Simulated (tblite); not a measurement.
# CH3AlCl2 (AlCl2Me): GFN2-xTB

We compute a structure relaxation of CH3AlCl2 (AlCl2Me). 

The results are computed with tblite 0.8.0.

12 further runs of the same task are left out: 12 set aside as unsound or not needed.

### 1 Starting point

The species is CH3AlCl2 (7 atoms), meant as a singlet with charge 0. As SMILES, `[CH3][Al]([Cl])[Cl]`. Geometry: a GFN2-xTB relaxation, a rough one for these elements and not checked as a minimum. The run starts from this shape.

Bond lengths: Al1–Cl2 2.036 Å, Al1–Cl3 2.036 Å, Al1–C4 1.988 Å, C4–H5 1.093 Å, C4–H6 1.091 Å, C4–H7 1.092 Å. Angles: Cl2–Al1–Cl3 117.7°, Cl2–Al1–C4 121.0°, Cl3–Al1–C4 121.3°, Al1–C4–H5 111.4°, Al1–C4–H6 111.9°, Al1–C4–H7 111.9°, H5–C4–H6 106.8°, H5–C4–H7 106.4°, H6–C4–H7 108.2°.

### 2 A geometry optimisation at GFN2-xTB

molecule.xyz reads:

```xyz
7
AlCl2Me
Al     0.500040     0.875670     0.005820
Cl     2.535230     0.915330     0.030170
Cl    -0.480680     2.659300    -0.041910
C     -0.489580    -0.848950     0.008550
H     -0.590350    -1.251770    -1.002870
H     -1.499850    -0.737270     0.405280
H      0.025200    -1.612300     0.594960
```

job.py reads:

```python
"""GFN2-xTB geometry optimisation"""
import json
import numpy as np
from tblite.interface import Calculator
from tblite.interface import symbols_to_numbers
from scipy.optimize import minimize

symbols = list(map(str, np.loadtxt("molecule.xyz", skiprows=2, usecols=0, dtype=str, ndmin=1)))
numbers = np.array(symbols_to_numbers(symbols))
positions = np.loadtxt("molecule.xyz", skiprows=2, usecols=(1, 2, 3), ndmin=2) / 0.529177210903

tb = Calculator("GFN2-xTB", numbers, positions, charge=0, uhf=0)
tb.set("verbosity", 0)
tb.set("accuracy", 0.01)
last, frames, energies, grads = [None], [], [], []

def fun(x):
    tb.update(x.reshape(-1, 3))
    last[0] = tb.singlepoint(last[0])
    return float(last[0].get('energy')), last[0].get('gradient').ravel()

def show(x):
    e, g = fun(x)
    frames.append(x.reshape(-1, 3).tolist())
    energies.append(e)
    grads.append(g.reshape(-1, 3).tolist())
    print(f"{len(energies) - 1:4d} {e:16.9f} {np.abs(g).max():12.3e} {np.linalg.norm(g):12.3e}")

print("step      energy/Eh       max grad     grad norm")
show(positions.ravel())
opt = minimize(fun, positions.ravel(), jac=True, method="BFGS", callback=show, options={"gtol": 3e-05, "maxiter": 500})
print("converged:", opt.success, "-", opt.message)
fun(opt.x)
wfn = last[0]
final = opt.x.reshape(-1, 3)
print("final geometry (angstrom)")
for s, p in zip(symbols, final * 0.529177210903):
    print(f"{s:<2} {p[0]:12.6f} {p[1]:12.6f} {p[2]:12.6f}")
print(f"Energy: {wfn.get('energy') * 2625.4996:.8f} kJ/mol")
eps = np.atleast_2d(wfn.get("orbital-energies")) * 27.211386
occ = np.atleast_2d(wfn.get("orbital-occupations"))
filled = occ.sum(axis=0) if eps.shape[0] == 1 else occ[0]
homo = np.nonzero(filled > 0.5)[0].max()
print(f"HOMO {eps[0, homo]:.4f} eV")
if homo + 1 < eps.shape[1]:
    print(f"LUMO {eps[0, homo + 1]:.4f} eV, gap {eps[0, homo + 1] - eps[0, homo]:.4f} eV")
mu = wfn.get("dipole") * 2.541746
print(f"Dipole moment: {np.linalg.norm(mu):.4f} D, components " + " ".join(f"{c:.4f}" for c in mu))
q = wfn.get("charges")
print("Charges:", " ".join(f"{s}{i + 1}={c:+.4f}" for i, (s, c) in enumerate(zip(symbols, q))))
out = {k: np.asarray(wfn.get(k)).tolist() for k in ("energy", "gradient", "charges", "dipole", "orbital-energies", "orbital-occupations")}
out.update(symbols=symbols, positions=(positions * 0.529177210903).tolist(), final=final.tolist(), frames=frames, step_energies=energies, grads=grads, success=bool(opt.success))
json.dump(out, open("results.json", "w"))
```

Started as:

```bash
$ python job.py
```

What it wrote:

```text
step      energy/Eh       max grad     grad norm
   0    -13.969024507    3.023e-04    4.911e-04
   1    -13.969024681    1.060e-04    2.394e-04
   2    -13.969024754    8.856e-05    1.656e-04
   3    -13.969024793    7.764e-05    1.860e-04
   4    -13.969024862    8.912e-05    2.063e-04
   5    -13.969024969    1.035e-04    2.119e-04
   6    -13.969025058    7.493e-05    1.685e-04
   7    -13.969025084    4.800e-05    1.112e-04
   8    -13.969025102    3.730e-05    7.659e-05
   9    -13.969025111    3.907e-05    8.219e-05
  10    -13.969025125    5.531e-05    9.193e-05
  11    -13.969025144    5.780e-05    9.569e-05
  12    -13.969025158    3.666e-05    7.898e-05
  13    -13.969025167    3.742e-05    6.140e-05
  14    -13.969025173    3.547e-05    6.104e-05
  15    -13.969025181    4.269e-05    7.137e-05
  16    -13.969025192    5.607e-05    8.163e-05
  17    -13.969025204    4.984e-05    7.336e-05
  18    -13.969025211    2.660e-05    4.499e-05
converged: True - Optimization terminated successfully.
final geometry (angstrom)
Al     0.500676     0.875300     0.004776
Cl     2.535911     0.915936     0.031076
Cl    -0.480656     2.658224    -0.040923
C     -0.490177    -0.848832     0.007446
H     -0.591665    -1.253475    -1.002619
H     -1.500172    -0.736820     0.405251
H      0.026093    -1.610323     0.594993
Energy: -36675.67010457 kJ/mol
HOMO -11.1017 eV
LUMO -6.6440 eV, gap 4.4577 eV
Dipole moment: 1.9127 D, components -0.9535 -1.6581 0.0002
Charges: Al1=+0.3313 Cl2=-0.1661 Cl3=-0.1656 C4=-0.2069 H5=+0.0684 H6=+0.0696 H7=+0.0694
```

It took 0.7 s on 1 thread of Intel Xeon at 2.70GHz, shared host.

Steps, from the record of the run:

```
step  energy from the first frame kept (eV)  largest force (eV/Å)
   0                                 0.0000                0.0177
   1                                 0.0000                0.0070
   2                                 0.0000                0.0051
   3                                 0.0000                0.0050
   4                                 0.0000                0.0061
   5                                 0.0000                0.0063
   6                                 0.0000                0.0046
   7                                 0.0000                0.0030
   8                                 0.0000                0.0021
   9                                 0.0000                0.0024
  10                                 0.0000                0.0030
  11                                 0.0000                0.0034
  12                                 0.0000                0.0024
  13                                 0.0000                0.0019
  14                                 0.0000                0.0019
  15                                 0.0000                0.0023
  16                                 0.0000                0.0030
  17                                 0.0000                0.0027
  18                                 0.0000                0.0014
```

After the run. Bond lengths: Al1–Cl2 2.036 Å, Al1–Cl3 2.036 Å, Al1–C4 1.989 Å, C4–H5 1.093 Å, C4–H6 1.091 Å, C4–H7 1.092 Å. Angles: Cl2–Al1–Cl3 117.7°, Cl2–Al1–C4 121.0°, Cl3–Al1–C4 121.3°, Al1–C4–H5 111.5°, Al1–C4–H6 111.9°, Al1–C4–H7 111.7°, H5–C4–H6 106.8°, H5–C4–H7 106.4°, H6–C4–H7 108.2°.

### 3 Outcome

Level: GFN2-xTB.

| quantity | value |
| --- | --- |
| total energy at the end | -13.96903 Eh |
| dipole moment | 1.91 D |
| HOMO energy | -11.10 eV |
| LUMO energy | -6.64 eV |
| HOMO–LUMO gap | 4.46 eV |

What this shows: At the final geometry: Bond lengths: Al1–Cl2 2.036 Å, Al1–Cl3 2.036 Å, Al1–C4 1.989 Å, C4–H5 1.093 Å, C4–H6 1.091 Å, C4–H7 1.092 Å. Angles: Cl2–Al1–Cl3 117.7°, Cl2–Al1–C4 121.0°, Cl3–Al1–C4 121.3°, Al1–C4–H5 111.5°, Al1–C4–H6 111.9°, Al1–C4–H7 111.7°, H5–C4–H6 106.8°, H5–C4–H7 106.4°, H6–C4–H7 108.2°. The optimisation took 18 steps and changed the energy by -0.000 eV.
